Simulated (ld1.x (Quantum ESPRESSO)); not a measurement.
**Promethium: generating and testing an ultrasoft potential**

Task: generate the file, and judge it by its errors in other configurations, its logarithmic derivatives, its ghosts and its cutoff.

Method: ld1.x (Quantum ESPRESSO) 7.5, PBEsol, scalar-relativistic.

### 1 The design

The settings as typed:

| Item | Value |
| --- | --- |
| element | promethium (Pm, Z = 61) |
| type | ultrasoft |
| frozen core | [Kr] 4d10 |
| valence charge | 15 |
| reference configuration | 4f5 5s2 5p6 5d0 6s2 6p0 |
| partial waves | 5s (bound): rcut 2.10, rcutus 2.55 bohr; 6s (bound): rcut 2.10, rcutus 2.55 bohr; 5p (bound): rcut 2.20, rcutus 2.35 bohr; 6p (bound, empty): rcut 2.20, rcutus 2.35 bohr; 5d (bound, empty): rcut 3.00, rcutus 3.45 bohr; 5d channel at 4.6 Ry: rcut 3.00, rcutus 3.45 bohr; 4f (bound): rcut 0.95, rcutus 1.25 bohr; 4f channel at 0.6 Ry: rcut 0.95, rcutus 1.25 bohr |
| local potential | all-electron potential smoothed inside 1.55 bohr (lloc = -1) |
| core correction | a·sin(br)/r model core, default radius (core density twice the valence density) |
| augmentation charge | PSQ, inside the norm-conserving radii |

An earlier all-electron run gives the scale for the radii.

All-electron outer shells of the reference configuration (PBEsol, scalar-relativistic, ld1.x):

```json
{"shell": "4p", "level (eV)": "-236.42", "outermost node (bohr)": "0.31", "outermost maximum (bohr)": "0.58"}
{"shell": "4d", "level (eV)": "-122.65", "outermost node (bohr)": "0.29", "outermost maximum (bohr)": "0.60"}
{"shell": "5s", "level (eV)": "-41.90", "outermost node (bohr)": "0.70", "outermost maximum (bohr)": "1.29"}
{"shell": "5p", "level (eV)": "-22.68", "outermost node (bohr)": "0.75", "outermost maximum (bohr)": "1.46"}
{"shell": "6s", "level (eV)": "-3.56", "outermost node (bohr)": "1.73", "outermost maximum (bohr)": "3.72"}
{"shell": "4f", "level (eV)": "-2.19", "outermost node (bohr)": "–", "outermost maximum (bohr)": "0.64"}
{"shell": "5d", "level (eV)": "-1.82", "outermost node (bohr)": "0.86", "outermost maximum (bohr)": "2.20"}
{"shell": "6p", "level (eV)": "-1.20", "outermost node (bohr)": "2.09", "outermost maximum (bohr)": "4.96"}
```

### 2 The generation run

File Pm.in:

```
 &input
   title='Pm', zed=61., rel=1, dft='PBESOL', iswitch=3,
   config='[Xe] 4f5 5d0 6s2 6p0',
   nld=4, rlderiv=3.75, eminld=-5.0, emaxld=5.0, deld=0.02
 /
 &inputp
   pseudotype=3, tm=.true., lloc=-1, rcloc=1.55,
   nlcc=.true.,
   which_augfun='PSQ', rmatch_augfun_nc=.true.,
   file_pseudopw='Pm.UPF', file_wfcaegen='ae.wfc', file_wfcncgen='nc.wfc', file_beta='beta', file_chi='chi', file_wfcusgen='us.wfc'
 /
8
5S  1  0   2.00   0.00  2.10  2.55  0.0
6S  2  0   2.00   0.00  2.10  2.55  0.0
5P  2  1   6.00   0.00  2.20  2.35  0.0
6P  3  1   0.00   0.00  2.20  2.35  0.0
5D  3  2   0.00   0.00  3.00  3.45  0.0
5D  3  2   0.00   4.60  3.00  3.45  0.0
4F  4  3   5.00   0.00  0.95  1.25  0.0
4F  4  3   0.00   0.60  0.95  1.25  0.0
 &test
   configts(1)='4f5 5s2 5p6 5d0 6s2 6p0'
 /
```

Command:

```
$ ld1.x < Pm.in > Pm.out
```

Output in Pm.out (without the banner and most projector matrices):

```text
     Program LD1 v.7.5
     --------------------------- All-electron run ----------------------------

     Pm
     scalar relativistic calculation

     atomic number is 61.00
     dft =PBESOL   lsd =0 sic =0 latt =0  beta=0.20 tr2=1.0E-14
     Exchange-correlation= PBESOL
                           (   1   4  10   8   0   0   0)
     mesh =1259 r(mesh) = 100.89962 a.u. xmin = -7.00 dx = 0.01250
     1 Ry =  13.60569312 eV, c = 137.03599908

     n l     nl                  e(Ry)          e(Ha)          e(eV)
     1 0     1S 1( 2.00)     -3307.7980     -1653.8990    -45004.8849
     2 0     2S 1( 2.00)      -537.8279      -268.9140     -7317.5214
     2 1     2P 1( 6.00)      -480.3455      -240.1727     -6535.4329
     3 0     3S 1( 2.00)      -117.2656       -58.6328     -1595.4799
     3 1     3P 1( 6.00)       -99.2193       -49.6096     -1349.9467
     4 0     4S 1( 2.00)       -23.2987       -11.6493      -316.9948
     4 1     4P 1( 6.00)       -17.3763        -8.6882      -236.4169
     3 2     3D 1(10.00)       -74.4760       -37.2380     -1013.2979
     5 0     5S 1( 2.00)        -3.0796        -1.5398       -41.8998
     5 1     5P 1( 6.00)        -1.6672        -0.8336       -22.6827
     4 2     4D 1(10.00)        -9.0146        -4.5073      -122.6504
     4 3     4F 1( 5.00)        -0.1609        -0.0804        -2.1889
     5 2     5D 1( 0.00)        -0.1337        -0.0668        -1.8190
     6 0     6S 1( 2.00)        -0.2617        -0.1308        -3.5602
     6 1     6P 1( 0.00)        -0.0885        -0.0442        -1.2039

     final scf error:  3.7E-15 reached in  30 iterations

     Etot =  -20033.942865 Ry,  -10016.971433 Ha, -272575.678671 eV

     Ekin =   21368.025949 Ry,   10684.012974 Ha,  290726.803703 eV
     Encl =  -48721.619738 Ry,  -24360.809869 Ha, -662891.406605 eV
     Eh   =    7769.673259 Ry,    3884.836630 Ha,  105711.790028 eV
     Exc  =    -450.022336 Ry,    -225.011168 Ha,   -6122.865797 eV

     normalization and overlap integrals

     s(1S/1S) =  1.000000  <r> =   0.0232  <r2> =    0.0007  r(max) =   0.0148
     s(2S/2S) =  1.000000  <r> =   0.0990  <r2> =    0.0116  r(max) =   0.0843
     s(2P/2P) =  1.000000  <r> =   0.0871  <r2> =    0.0093  r(max) =   0.0673
     s(3S/3S) =  1.000000  <r> =   0.2606  <r2> =    0.0776  r(max) =   0.2379
     s(3P/3P) =  1.000000  <r> =   0.2589  <r2> =    0.0777  r(max) =   0.2350
     s(4S/4S) =  1.000000  <r> =   0.5930  <r2> =    0.3969  r(max) =   0.5497
     s(4P/4P) =  1.000000  <r> =   0.6280  <r2> =    0.4485  r(max) =   0.5779
     s(3D/3D) =  1.000000  <r> =   0.2363  <r2> =    0.0657  r(max) =   0.1924
     s(5S/5S) =  1.000000  <r> =   1.4399  <r2> =    2.3337  r(max) =   1.2861
     s(5P/5P) =  1.000000  <r> =   1.6938  <r2> =    3.2656  r(max) =   1.4574
     s(4D/4D) =  1.000000  <r> =   0.6885  <r2> =    0.5502  r(max) =   0.6000
     s(4F/4F) =  1.000000  <r> =   1.0681  <r2> =    1.6274  r(max) =   0.6387
     s(5D/5D) =  1.000000  <r> =   3.3122  <r2> =   13.7275  r(max) =   2.2015
     s(6S/6S) =  1.000000  <r> =   4.3556  <r2> =   21.5269  r(max) =   3.7215
     s(6P/6P) =  1.000000  <r> =   6.0311  <r2> =   41.8377  r(max) =   4.9611

     ------------------------ End of All-electron run ------------------------

     --------------------- Generating US pseudopotential ---------------------

      Generating local potential from pseudized AE potential:
      Matching radius rcloc =   1.5500

      Local pseudo, rcloc= 1.551 Estimated cut-off energy=    10.33 Ry

      Computing core charge for nlcc:

       r > 0.94 : true rho core
       r < 0.94 : rho core = a sin(br)/r    a=  27.27  b=   2.84

      Integrated core pseudo-charge :  11.77
      Wfc-us  5S rcutus= 2.558  Estimated cut-off energy=     8.65 Ry
      Wfc-us  6S rcutus= 2.558  Estimated cut-off energy=    17.60 Ry
      Wfc-us  5P rcutus= 2.373  Estimated cut-off energy=    14.84 Ry
      Wfc-us  6P rcutus= 2.373  Estimated cut-off energy=    25.85 Ry
      Wfc-us  5D rcutus= 3.453  Estimated cut-off energy=     9.58 Ry
      Wfc-us  5D rcutus= 3.453  Estimated cut-off energy=    15.05 Ry
      Wfc-us  4F rcutus= 1.239  Estimated cut-off energy=   102.30 Ry
      Wfc-us  4F rcutus= 1.239  Estimated cut-off energy=   108.23 Ry

      Problem with multipole  5  2:  5  2 l3=  4      0.0000205
      Problem with multipole  6  2:  6  2 l3=  4     -0.0000113

     Q pseudized with Bessel functions
     Expected ecutrho=     623.5528 due to l1=  3   l2=  3

     ------------------- End of pseudopotential generation -------------------

     [... the all-electron block is printed once more ...]


     Computing logarithmic derivative in   3.74490
     Computing logarithmic derivative in   3.74490
     Computing the partial wave expansion
     R is outside the sphere for l=    0 j= 0.00
     R is outside the sphere for l=    0 j= 0.00
     R is outside the sphere for l=    1 j= 0.00
     R is outside the sphere for l=    1 j= 0.00
     R is outside the sphere for l=    2 j= 0.00
     R is outside the sphere for l=    2 j= 0.00
     R is outside the sphere for l=    3 j= 0.00
     R is outside the sphere for l=    3 j= 0.00

     ---------------------- Testing the pseudopotential ----------------------

     Pm
     scalar relativistic calculation

     atomic number is 61.00   valence charge is 15.00
     dft =PBESOL   lsd =0 sic =0 latt =0  beta=0.20 tr2=1.0E-14
     mesh =1259 r(mesh) = 100.89962 xmin = -7.00 dx = 0.01250

     n l     nl             e AE (Ry)        e PS (Ry)    De AE-PS (Ry)
     4 3     4F   1( 5.00)       -0.16088       -0.16089        0.00000
     1 0     5S   1( 2.00)       -3.07958       -3.07961        0.00003
     2 1     5P   1( 6.00)       -1.66715       -1.66720        0.00005
     3 2     5D   1( 0.00)       -0.13369       -0.13371        0.00002
     2 0     6S   1( 2.00)       -0.26167       -0.26167        0.00001
     3 1     6P   1( 0.00)       -0.08849       -0.08849        0.00000

     eps = 7.9E-15  iter =  8

     Etot =  -20033.942865 Ry,  -10016.971433 Ha, -272575.678671 eV
     Etotps =  -164.724123 Ry,     -82.362061 Ha,   -2241.185864 eV

     Ekin =      63.125833 Ry,      31.562916 Ha,     858.870709 eV
     Encl =    -334.608165 Ry,    -167.304083 Ha,   -4552.576013 eV
     Ehrt =     125.090167 Ry,      62.545083 Ha,    1701.938425 eV
     Ecxc =     -47.967584 Ry,     -23.983792 Ha,    -652.632225 eV
     (Ecc =     -25.195361 Ry,     -12.597680 Ha,    -342.800347 eV)
     Epseu=      29.635626 Ry,      14.817813 Ha,     403.213240 eV

     ---------------------- End of pseudopotential test ----------------------
```

It took 1.5 s on 1 thread of Neoverse-V2, shared host. This counts the later configuration tests of the new file too.

Partial waves on a coarse radial grid (AE all-electron, PS pseudo):

```
r (bohr)    5d AE   5d PS
   0.173   0.1415  0.0008
   0.345  -0.1095  0.0062
   0.518  -0.2325  0.0201
   0.690  -0.1537  0.0453
   0.862   0.0037  0.0827
   1.035   0.1648  0.1321
   1.208   0.3000  0.1910
   1.380   0.4020  0.2553
   1.553   0.4746  0.3213
   1.725   0.5219  0.3835
   1.898   0.5500  0.4385
   2.070   0.5631  0.4821
   2.242   0.5656  0.5129
   2.415   0.5604  0.5306
   2.588   0.5500  0.5361
   2.760   0.5363  0.5314
   2.932   0.5205  0.5197
   3.105   0.5035  0.5036
   3.278   0.4858  0.4859
   3.450   0.4679  0.4679
   3.623   0.4498  0.4498
   3.795   0.4318  0.4318
   3.968   0.4138  0.4138
   4.140   0.3960  0.3960
   4.312   0.3784  0.3784
   4.485   0.3610  0.3610
```

### 3 Configuration tests

File Pm.test.in:

```
 &input
   title='Pm', zed=61., rel=1, dft='PBESOL', iswitch=2,
   config='[Xe] 4f5 5d0 6s2 6p0'
 /
 &test
   file_pseudo='Pm.UPF', nconf=8,
   configts(1)='4f5 5s2 5p6 5d0 6s2 6p0',
   configts(2)='4f5 5s2 5p6 5d0 6s1 6p0',
   configts(3)='4f5 5s2 5p6 5d0 6s0 6p0',
   configts(4)='4f4 5s2 5p6 5d0 6s0 6p0',
   configts(5)='4f5 5s2 5p5 5d0 6s2 6p0',
   configts(6)='4f5 5s2 5p6 5d1 6s0 6p0',
   configts(7)='4f4 5s2 5p6 5d0 6s2 6p0',
   configts(8)='4f4 5s2 5p6 5d1 6s1 6p0'
 /
```

Command:

```
$ ld1.x < Pm.test.in > Pm.test.out
```

Pm.test.out, the pseudopotential blocks:

```text
     ---------------------- Testing the pseudopotential ----------------------

     Pm
     scalar relativistic calculation

     atomic number is 61.00   valence charge is 15.00
     dft =PBESOL   lsd =0 sic =0 latt =0  beta=0.20 tr2=1.0E-14
     mesh =1259 r(mesh) = 100.89962 xmin = -7.00 dx = 0.01250

     n l     nl             e AE (Ry)        e PS (Ry)    De AE-PS (Ry)
     4 3     4F   1( 5.00)       -0.16088       -0.16089        0.00000
     1 0     5S   1( 2.00)       -3.07958       -3.07961        0.00003
     2 1     5P   1( 6.00)       -1.66715       -1.66720        0.00005
     3 2     5D   1( 0.00)       -0.13369       -0.13371        0.00002
     2 0     6S   1( 2.00)       -0.26167       -0.26167        0.00001
     3 1     6P   1( 0.00)       -0.08849       -0.08849        0.00000

     eps = 5.2E-15  iter =  9

     Etot =  -20033.942866 Ry,  -10016.971433 Ha, -272575.678672 eV
     Etotps =  -164.724124 Ry,     -82.362062 Ha,   -2241.185879 eV

     Ekin =      63.125833 Ry,      31.562916 Ha,     858.870707 eV
     Encl =    -334.608166 Ry,    -167.304083 Ha,   -4552.576019 eV
     Ehrt =     125.090167 Ry,      62.545084 Ha,    1701.938431 eV
     Ecxc =     -47.967584 Ry,     -23.983792 Ha,    -652.632225 eV
     (Ecc =     -25.195361 Ry,     -12.597680 Ha,    -342.800347 eV)
     Epseu=      29.635626 Ry,      14.817813 Ha,     403.213228 eV

     ---------------------- End of pseudopotential test ----------------------

     ---------------------- Testing the pseudopotential ----------------------

     Pm
     [...]
     n l     nl             e AE (Ry)        e PS (Ry)    De AE-PS (Ry)
     4 3     4F   1( 5.00)       -0.60282       -0.60499        0.00217
     1 0     5S   1( 2.00)       -3.52678       -3.52735        0.00057
     2 1     5P   1( 6.00)       -2.11321       -2.11471        0.00150
     3 2     5D   1( 0.00)       -0.53494       -0.53626        0.00132
     2 0     6S   1( 1.00)       -0.61061       -0.61084        0.00023
     3 1     6P   1( 0.00)       -0.38535       -0.38586        0.00051

     eps = 5.4E-15  iter = 16

     Etot =  -20033.509903 Ry,  -10016.754951 Ha, -272569.787911 eV
     Etotps =  -164.290809 Ry,     -82.145404 Ha,   -2235.290326 eV
     dEtot_ae =       0.432963 Ry
     dEtot_ps =       0.433315 Ry,   Delta E=      -0.000352 Ry

     [...]
     ---------------------- End of pseudopotential test ----------------------

     ---------------------- Testing the pseudopotential ----------------------

     Pm
     [...]
     n l     nl             e AE (Ry)        e PS (Ry)    De AE-PS (Ry)
     4 3     4F   1( 5.00)       -1.11842       -1.12124        0.00283
     1 0     5S   1( 2.00)       -4.04851       -4.04603       -0.00248
     2 1     5P   1( 6.00)       -2.63052       -2.62914       -0.00138
     3 2     5D   1( 0.00)       -0.99548       -0.99549        0.00001
     2 0     6S   1( 0.00)       -0.98657       -0.98510       -0.00147
     3 1     6P   1( 0.00)       -0.70339       -0.70322       -0.00016

     eps = 9.2E-17  iter = 11

     Etot =  -20032.713119 Ry,  -10016.356560 Ha, -272558.947124 eV
     Etotps =  -163.494117 Ry,     -81.747058 Ha,   -2224.450781 eV
     dEtot_ae =       1.229746 Ry
     dEtot_ps =       1.230007 Ry,   Delta E=      -0.000261 Ry

     [...]
     ---------------------- End of pseudopotential test ----------------------
```

5 tests gave no usable energy difference (4f4 5s2 5p6 5d0 6s0 6p0; 4f5 5s2 5p5 5d0 6s2 6p0; 4f5 5s2 5p6 5d1 6s0 6p0; 4f4 5s2 5p6 5d0 6s2 6p0; others); the test run stopped with "negative rho".

Energies count from the reference configuration 4f5 5s2 5p6 5d0 6s2 6p0; the error is all-electron less pseudo.

```csv
valence configuration,charge,ΔE all-electron (eV),error AE − PS (meV)
4f5 5s2 5p6 5d0 6s1 6p0,+1,5.891,-4.8
4f5 5s2 5p6 5d0 6s0 6p0,+2,16.732,-3.6
```

### 4 Logarithmic derivatives

Taken from the files of the generation run. The phase is arctan(r·u′/u) with u = r·R, unwrapped, with energies in Ry. A pole is an energy at which the radial function vanishes at the test radius. The pseudo phase is shifted by a multiple of π to meet the all-electron one at the reference energy. Levels narrower than the energy grid can be missing from the poles. The last column is the largest difference on the grid between −1 and +1 Ry.

| channel | radius (bohr) | reference (Ry) | poles AE | poles PS | window around the reference with phases within 0.05 rad (Ry) | largest difference near zero (rad) |
| --- | --- | --- | --- | --- | --- | --- |
| s | 3.75 | -0.26 | -3.07, 0.95 | -3.07, -1.05, 1.02 | -1.0 to 2.0 | 0.014 |
| p | 3.75 | -0.09 | -1.63, 1.78 | -1.63, 1.78 | below 3.6 | 0.000 |
| d | 3.75 | -0.13 | 0.22, 3.35 | 0.22, 3.34 | the whole range | 0.003 |
| f | 3.75 | -0.16 | -0.14, 2.15 | -0.14, 2.15 | the whole range | 0.000 |

Phases (rad) along the scan:

```
E (Ry)    s AE    s PS    f AE    f PS
 -5.00   1.443   4.585   1.456   1.456
 -4.48   1.435   4.576   1.450   1.450
 -3.96   1.424   4.565   1.443   1.443
 -3.44   1.408   4.549   1.435   1.435
 -2.92  -1.731   1.410   1.425   1.425
 -2.40  -1.764   1.377   1.412   1.412
 -1.88  -1.801   1.339   1.395   1.395
 -1.36  -1.865   1.270   1.371   1.371
 -0.84  -2.022  -2.009   1.334   1.334
 -0.32  -2.878  -2.877   1.239   1.239
  0.20  -4.409  -4.401  -1.948  -1.948
  0.72  -4.661  -4.650  -2.414  -2.414
  1.24  -4.765  -4.747  -4.167  -4.167
  1.76  -4.853  -4.818  -4.601  -4.601
  2.28  -4.993  -4.901  -4.742  -4.742
  2.80  -5.533  -5.055  -4.859  -4.859
  3.32  -7.298  -5.627  -5.120  -5.120
  3.84  -7.649  -7.194  -7.012  -7.014
  4.36  -7.753  -7.587  -7.646  -7.646
  4.88  -7.806  -7.705  -7.769  -7.769
```

### 5 Plane-wave convergence, by spherical Bessel functions

This step uses the generator's waves and projectors in a separate script. Basis: spherical Bessel functions vanishing at 20 bohr, q² up to the cutoff; potential fixed at the reference.

All-electron valence levels (Ry): 5s -3.0796, 6s -0.2617, 5p -1.6671, 6p -0.0885, 5d -0.1337, 4f -0.1609. The lowest levels of each channel (Ry) by cutoff; the last column sums, over occupied levels, occupation times the distance from the level at 400 Ry. A positive value at high cutoff is not a bound level.

```
cutoff (Ry)     s #1     s #2     s #3     p #1     p #2     d #1     f #1  Σ f·Δε (mRy)
          8  -3.0784  -0.2504   0.0062  -1.6333  -0.0803  -0.1335   0.0922        1493.7
         21  -3.0796  -0.2616   0.0043  -1.6670  -0.0883  -0.1337   0.0922        1267.1
         40  -3.0796  -0.8045  -0.2617  -1.6671  -0.0884  -0.1337   0.0922        1265.6
         70  -3.0796  -1.0527  -0.2617  -1.6672  -0.0884  -0.1337  -0.1206         201.6
        100  -3.0796  -1.0555  -0.2617  -1.6672  -0.0884  -0.1337  -0.1592           8.6
        110  -3.0796  -1.0555  -0.2617  -1.6672  -0.0884  -0.1337  -0.1595           7.4
        160  -3.0796  -1.0555  -0.2617  -1.6672  -0.0884  -0.1337  -0.1608           1.0
        200  -3.0796  -1.0555  -0.2617  -1.6672  -0.0884  -0.1337  -0.1609           0.4
        400  -3.0796  -1.0555  -0.2617  -1.6672  -0.0884  -0.1337  -0.1610           0.0
```

The sum stays within 10 mRy from 100 Ry and within 1 mRy from 160 Ry. The sum leaves out empty levels, which can need more. Ghost test: ghost state, bound below the all-electron valence or empty levels of the same l: s at -14.4 eV.

### 6 Results

| quantity | value |
| --- | --- |
| cutoffs for 10 and 1 mRy, occupied levels | 100 Ry and 160 Ry |
| bound ghosts | s at -14.36 eV |
| largest test error (AE − PS) | -4.8 meV, for 4f5 5s2 5p6 5d0 6s1 6p0 (5 tests unsolved) |
| largest phase difference near zero energy, channels read | 0.014 rad |
| lowest eigenvalue of the overlap (Bessel basis) | 0.012 (s) |
| density cutoff estimated by the generator | 624 Ry |

A bound ghost (s) makes it unfit for use: electrons can fall into a state that the atom doesn't have. By total energies transferability is very good where solved: the largest error is 4.8 meV on 5.9 eV, for 4f5 5s2 5p6 5d0 6s1 6p0. Atomic tests can pass in spite of a ghost, since they solve only for the levels asked. The test run broke off, so later configurations gave nothing; the verdict rests on few tests. It counts as hard, with 100 Ry needed at the looser tolerance. The slowest occupied level is 4f: taken alone it needs 120 Ry to come within 1 mRy, against 15 Ry for 6s. Near zero energy the phases of the channels with partial waves agree within 0.014 rad. The pseudo curves have a pole with no partner nearby in the atom's: s at -1.05 Ry.
